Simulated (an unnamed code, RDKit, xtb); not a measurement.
# Isomers of C3H11GeNSi, a sample narrowed down, part 2 of 2

A sample of isomers of C3H11GeNSi is drawn. Aim: find which of them has the lowest free energy at 298.15 K, then its properties. The sample is small against all isomers, and the most stable one of this formula need not be in it.

xtb, the unnamed code and PySCF; isolated molecules. Earlier steps stand in the parts before.

## Step 9: The final energy

Each finalist gets a single point at CCSD(T)/def2-SVP + MP2/def2-TZVPP - MP2/def2-SVP.

c749a, CCSD(T)/def2-SVP:

Contents of input.yaml:

```yaml
crystal:
  periodic: [false, false, false]
  atoms:
    - symbol: C
      position_ang: [0.670359, 2.043707, -2.142516]
    - symbol: C
      position_ang: [0.197746, 1.366871, -0.855038]
    - symbol: C
      position_ang: [-0.977777, 2.101197, -0.167491]
    - symbol: Ge
      position_ang: [-0.368561, -0.526213, -1.071974]
    - symbol: "N"
      position_ang: [-1.539294, -0.569144, 0.365793]
    - symbol: Si
      position_ang: [-1.797494, 0.975612, 1.125258]
    - symbol: H
      position_ang: [-0.133089, 2.069126, -2.897514]
    - symbol: H
      position_ang: [1.532046, 1.522356, -2.591257]
    - symbol: H
      position_ang: [0.976171, 3.087045, -1.952898]
    - symbol: H
      position_ang: [1.042524, 1.319002, -0.144730]
    - symbol: H
      position_ang: [-1.748540, 2.346441, -0.921097]
    - symbol: H
      position_ang: [-0.646946, 3.063738, 0.260385]
    - symbol: H
      position_ang: [-1.145790, 1.106828, 2.469357]
    - symbol: H
      position_ang: [-3.243801, 1.304965, 1.320112]
    - symbol: H
      position_ang: [-1.931198, -1.441419, 0.704304]
    - symbol: H
      position_ang: [-1.090933, -0.796488, -2.417915]
    - symbol: H
      position_ang: [0.775961, -1.555758, -0.908017]
basis:
  gaussian: {orbitals: def2-SVP}
total_charge: 0
correlation: {method: ccsd_t, frozen_orbitals: {Si: 5, H: 0, C: 1, Ge: 9, "N": 1}}
```

Run with:

```
dft run input.yaml --threads 4 --pin off --max-ram 7830MiB --events-out events.jsonl --progress --plain --runs-dir runs
```

Standard output (excerpt; [...] marks lines left out):

```text
Warning: RAYON_NUM_THREADS=4 ignored (pool sized by the plan → 4); use --threads N
Functional definition: HF
  name "HF"
[...]
1632 factors; integrals over basis functions are off by at most 1.3e-3 eV
[...]
mean field -69071.02532321 eV, -2538.3133626053 hartree, gradient 2.5e-6 eV, S^2 0.000000; 0 other end points of the search recorded, 0 dependent functions left out
18 core orbitals not correlated: weight in the atoms' cores, before any rotation towards them, 1.000 or more for the frozen orbitals, at most 0.000 for the correlated occupied ones
reference -69071.02532321 eV, -2538.3133626053 hartree; 23, 23 occupied and 120, 120 virtual orbitals, 1632 factors
second order -25.21728136 eV of doubles, -0.00000000 eV of singles
cycle   1  -26.06114200 eV  change   -8.4e-1 eV  update   1.1e-1
[...]
cycle   8  -26.95875877 eV  change    2.2e-6 eV  update   3.6e-5
perturbative correction -0.84436938 eV, -0.0310300025 hartree
Total energy: -69098.82845136 eV, -2539.3351087195 hartree
```

It took 53 s on 4 threads of Arm Neoverse V1, shared host; peak memory 1.6 GiB.

## Step 10: c749a at MP2/def2-TZVPP

Contents of input.yaml:

```yaml
crystal:
  periodic: [false, false, false]
  atoms:
    - {symbol: C, position_ang: [0.670359, 2.043707, -2.142516]}
    - {symbol: C, position_ang: [0.197746, 1.366871, -0.855038]}
    - {symbol: C, position_ang: [-0.977777, 2.101197, -0.167491]}
    - {symbol: Ge, position_ang: [-0.368561, -0.526213, -1.071974]}
    - {symbol: "N", position_ang: [-1.539294, -0.569144, 0.365793]}
    - {symbol: Si, position_ang: [-1.797494, 0.975612, 1.125258]}
    - {symbol: H, position_ang: [-0.133089, 2.069126, -2.897514]}
    - {symbol: H, position_ang: [1.532046, 1.522356, -2.591257]}
    - {symbol: H, position_ang: [0.976171, 3.087045, -1.952898]}
    - {symbol: H, position_ang: [1.042524, 1.319002, -0.144730]}
    - {symbol: H, position_ang: [-1.748540, 2.346441, -0.921097]}
    - {symbol: H, position_ang: [-0.646946, 3.063738, 0.260385]}
    - {symbol: H, position_ang: [-1.145790, 1.106828, 2.469357]}
    - {symbol: H, position_ang: [-3.243801, 1.304965, 1.320112]}
    - {symbol: H, position_ang: [-1.931198, -1.441419, 0.704304]}
    - {symbol: H, position_ang: [-1.090933, -0.796488, -2.417915]}
    - {symbol: H, position_ang: [0.775961, -1.555758, -0.908017]}
basis:
  gaussian:
    orbitals: def2-TZVPP
correlation:
  method: mp2
  frozen_orbitals: {Si: 5, H: 0, C: 1, Ge: 9, "N": 1}
```

Run with:

```
dft run input.yaml --threads 4 --pin off --max-ram 7830MiB --events-out events.jsonl --progress --plain --runs-dir runs
```

Standard output:

```text
Warning: RAYON_NUM_THREADS=4 ignored (pool sized by the plan → 4); use --threads N
[... 2 set-up lines as earlier in the session ...]
  exchange = exact_x
  correlation = 0
2157 factors; integrals over basis functions are off by at most 1.0e-3 eV
mean field evaluation 1: about -69080.0982 eV, gradient 4.8e1 eV
mean field evaluation 2: about -69080.3827 eV, gradient 4.9e1 eV
mean field evaluation 4: about -69086.2486 eV, gradient 5.5e0 eV
mean field evaluation 8: about -69086.3513 eV, gradient 2.8e-1 eV
mean field -69086.35161734 eV, -2538.8765935261 hartree, gradient 4.1e-6 eV, S^2 0.000000; 0 other end points of the search recorded, 0 dependent functions left out
18 core orbitals not correlated: weight in the atoms' cores, before any rotation towards them, 1.000 or more for the frozen orbitals, at most 0.000 for the correlated occupied ones
reference -69086.35161734 eV, -2538.8765935261 hartree; 23, 23 occupied and 327, 327 virtual orbitals, 2157 factors
second order -30.37110360 eV of doubles, -0.00000000 eV of singles
Total energy: -69116.72272094 eV, -2539.9927109973 hartree
```

Wall time 13 s (4 threads of Arm Neoverse V1, shared host); peak memory 1.5 GiB.

## Step 11: c712b at CCSD(T)/def2-SVP

Contents of input.yaml:

```yaml
crystal:
  periodic: [false, false, false]
  atoms:
    - {symbol: C, position_ang: [0.974285, 1.632188, 1.077885]}
    - {symbol: C, position_ang: [1.971729, 0.737686, 1.043816]}
    - {symbol: C, position_ang: [0.160330, -0.559340, -2.212875]}
    - {symbol: Ge, position_ang: [-1.029575, -1.219524, -0.806766]}
    - {symbol: N, position_ang: [0.008210, -1.504119, 0.702175]}
    - {symbol: Si, position_ang: [1.682436, -1.115291, 0.948590]}
    - {symbol: H, position_ang: [-0.074477, 1.313287, 1.060062]}
    - {symbol: H, position_ang: [1.151988, 2.712622, 1.128174]}
    - {symbol: H, position_ang: [3.005463, 1.111832, 1.065805]}
    - {symbol: H, position_ang: [2.117955, -1.766473, 2.221414]}
    - {symbol: H, position_ang: [2.537639, -1.645009, -0.158210]}
    - {symbol: H, position_ang: [-0.481726, -1.901087, 1.499149]}
    - {symbol: H, position_ang: [-2.140370, -0.184116, -0.494326]}
    - {symbol: H, position_ang: [-1.710182, -2.548839, -1.215843]}
    - {symbol: H, position_ang: [0.659540, 0.362523, -1.880389]}
    - {symbol: H, position_ang: [0.926468, -1.311880, -2.449272]}
    - {symbol: H, position_ang: [-0.416285, -0.341978, -3.124237]}
basis:
  gaussian: {orbitals: def2-SVP}
correlation: {method: ccsd_t, frozen_orbitals: {Si: 5, H: 0, C: 1, Ge: 9, "N": 1}}
```

Run with:

```
dft run input.yaml --threads 4 --pin off --max-ram 7830MiB --events-out events.jsonl --progress --plain --runs-dir runs
```

Standard output (excerpt; [...] marks lines left out):

```text
Warning: RAYON_NUM_THREADS=4 ignored (pool sized by the plan → 4); use --threads N
[... 2 set-up lines as earlier in the session ...]
[...]
1633 factors; integrals over basis functions are off by at most 1.7e-3 eV
[...]
mean field -69070.53046774 eV, -2538.2951770024 hartree, gradient 2.0e-6 eV, S^2 0.000000; 0 other end points of the search recorded, 0 dependent functions left out; unrestricted orbitals would lower it
18 core orbitals not correlated: weight in the atoms' cores, before any rotation towards them, 1.000 or more for the frozen orbitals, at most 0.000 for the correlated occupied ones
reference -69070.53046774 eV, -2538.2951770024 hartree; 23, 23 occupied and 120, 120 virtual orbitals, 1633 factors
second order -24.89093498 eV of doubles, -0.00000000 eV of singles
cycle   1  -25.81347484 eV  change   -9.2e-1 eV  update   1.2e-1
[...]
cycle   8  -26.75217417 eV  change   -2.9e-5 eV  update   3.6e-5
perturbative correction -0.84403868 eV, -0.0310178495 hartree
Total energy: -69098.12668059 eV, -2539.3093191194 hartree
```

Run time: 54 s. Hardware: 4 threads of Arm Neoverse V1, shared host; peak memory 1.6 GiB.

For c712b the log finds that unrestricted Hartree-Fock orbitals lie lower, a sign to watch the closed-shell reference there.

## Step 12: Putting it together

Energies in kcal/mol from c749a; G adds the thermal terms to the CCSD(T)/def2-SVP + MP2/def2-TZVPP - MP2/def2-SVP energy. The columns left of the relaxed level are at the tight-binding geometries.

```
label                     SMILES     spin  GFN2-xTB  HF/STO-3G  r2SCAN-D4/def2-SVP  B3LYP-D3(BJ)/def2-SVP  HF/def2-SVP  MP2/def2-SVP  CCSD(T)/def2-SVP + MP2/def2-TZVPP - MP2/def2-SVP     G  share at equilibrium     T1
c749a  C[C@H]1C[SiH2][NH][GeH2]1  singlet       0.0        0.0                 0.0                    0.0          0.0           0.0                                               0.0   0.0               100.0 %  0.010
c712b   C=C[SiH2][NH][GeH2][CH3]  singlet      25.5       39.2                19.4                   15.0         11.4          18.9                                              14.2   9.3               < 0.1 %  0.011
c452a      C=C[N]([GeH3])[SiH2]C  singlet      14.1       38.5                22.0                   18.8         18.5          23.5                                              22.4  17.8               < 0.1 %  0.011
```

Lowest found: c749a, `C[C@H]1C[SiH2][NH][GeH2]1`, a singlet. Some bond lengths: C1–C2 1.529 Å, C2–C3 1.547 Å, C2–Ge4 1.988 Å, Ge4–N5 1.855 Å, C3–Si6 1.900 Å, N5–Si6 1.741 Å, C1–H7 1.103 Å, C1–H8 1.103 Å, C1–H9 1.104 Å, C2–H10 1.105 Å, C3–H11 1.106 Å, C3–H12 1.104 Å, Si6–H13 1.500 Å, Si6–H14 1.496 Å, N5–H15 1.014 Å, Ge4–H16 1.551 Å. Some angles: C1–C2–C3 113.5°, C1–C2–Ge4 114.7°, C3–C2–Ge4 106.5°, C2–C3–Si6 110.4°, C2–Ge4–N5 96.7°, Ge4–N5–Si6 114.3°, C3–Si6–N5 99.5°, C1–C2–H10 108.9°, C3–C2–H10 108.4°, Ge4–C2–H10 104.3°.

```xyz
17

C     0.6704    2.0437   -2.1425
C     0.1977    1.3669   -0.8550
C    -0.9778    2.1012   -0.1675
Ge   -0.3686   -0.5262   -1.0720
N    -1.5393   -0.5691    0.3658
Si   -1.7975    0.9756    1.1253
H    -0.1331    2.0691   -2.8975
H     1.5320    1.5224   -2.5913
H     0.9762    3.0870   -1.9529
H     1.0425    1.3190   -0.1447
H    -1.7485    2.3464   -0.9211
H    -0.6469    3.0637    0.2604
H    -1.1458    1.1068    2.4694
H    -3.2438    1.3050    1.3201
H    -1.9312   -1.4414    0.7043
H    -1.0909   -0.7965   -2.4179
H     0.7760   -1.5558   -0.9080
```

## Step 13: Summary of results

What follows sums up all 2 parts.

```
                                 quantity                                                                     value
                   lowest structure found                                        C[C@H]1C[SiH2][NH][GeH2]1, singlet
                            next finalist               C=C[SiH2][NH][GeH2][CH3], singlet, 9.3 kcal/mol higher in G
share at equilibrium, among the finalists                                                                   100.0 %
                                   funnel  48 starts, 45 minima at GFN2-xTB, 18 screening runs, 3 relaxed, 3 ranked
```

What this shows: The search ends on `C[C@H]1C[SiH2][NH][GeH2]1`. Among the finalists first place is clear (9.3 kcal/mol); structures outside the list aren't covered. GFN2-xTB, HF/STO-3G, r2SCAN-D4/def2-SVP, B3LYP-D3(BJ)/def2-SVP, HF/def2-SVP and MP2/def2-SVP already put its bonding pattern lowest among the structures in one piece. 14 minima inside the window were never screened. The search is not exhaustive (a finite list of starts, one conformer a finalist), so a lower isomer can't be ruled out. Only 14 drawn patterns were tried, so whole families of isomers are missing, and the result ranks this sample alone.
